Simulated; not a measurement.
# BeBH (singlet): trial inputs and their diagnosis at distance B1–Be2 = 4.569 Å

2 inputs are run for BeBH (singlet) as typed; the log has to tell whether the result can be used and what must change.

Computed with an electronic-structure code, Gaussian basis. Level: the settings change from run to run.

52 further runs of the same task are left out: 33 for a known fault of the program, 13 that didn't finish, 6 set aside as unsound or not needed. Runs told in other sessions of the task aren't counted.

### Step 1. What is computed

The geometry derives from a PBE0/def2-TZVP stationary point (not a proven minimum). One bond is set to the value named and the two fragments are kept rigid.

3 atoms, charge 0, spin multiplicity 1.

Atoms are counted from 1 here; the program's logs count them from 0.

Bond lengths: Be2–H3 1.345 Å.

### Step 2. Attempt 1

in.yaml

```yaml
crystal:
  periodic: [false, false, false]
  atoms:
    - {symbol: B, position_ang: [0.000000, 0.000000, 3.494226]}
    - {symbol: Be, position_ang: [0.000000, 0.000000, -1.074774]}
    - {symbol: H, position_ang: [0.000000, 0.000000, -2.419453]}
basis:
  gaussian: {orbitals: 6-31G}
correlation: {method: fic_mrcisd_q, electrons: outside_noble_gas, active_space: {window: {electrons: 2, orbitals: 2}, states: [{multiplicity: 1, weights: [0]}]}}
```

On the command line:

```bash
dft run in.yaml --threads 1 --pin off --events-out ev --progress --plain --max-ram 2393MiB
```

What it wrote:

```text
Error: set 0 asks for 1 states and needs as many positive weights; it has [0.0]
```

It took 0.03 s on 1 thread of Intel Xeon at 2.60GHz, shared host.

What is wrong: The run was refused. The list of states asked for (weights, spin or count) can't be met. To mend it, mend what the message names.

### Step 3. Attempt 2

in.yaml

```yaml
crystal:
  periodic: [false, false, false]
  atoms:
    - {symbol: B, position_ang: [0.000000, 0.000000, 3.494226]}
    - {symbol: Be, position_ang: [0.000000, 0.000000, -1.074774]}
    - {symbol: H, position_ang: [0.000000, 0.000000, -2.419453]}
basis:
  gaussian: {orbitals: cc-pVDZ}
correlation: {method: fic_mrcisd_q, electrons: all, active_space: {window: {electrons: 2, orbitals: 2}, states: [{multiplicity: 1, weights: [1, 1]}], root: 2}}
```

The command is unchanged.

What it wrote:

```text
Error: the active space averages no state 2, counted from zero
```

Wall time 0.03 s (1 thread of Intel Xeon at 2.60GHz, shared host).

What is wrong: The run was refused. The root asked for lies beyond the states averaged. Cure: average more states or name a lower root.

### Step 4. Summary

```
attempt                  level    ended                                                               cause    time
      1    MRCISD+Q(2,2)/6-31G  refused  the list of states asked for (weights, spin or count) can't be met  0.03 s
      2  MRCISD+Q(2,2)/cc-pVDZ  refused                  the root asked for lies beyond the states averaged  0.03 s
```

2 refused.
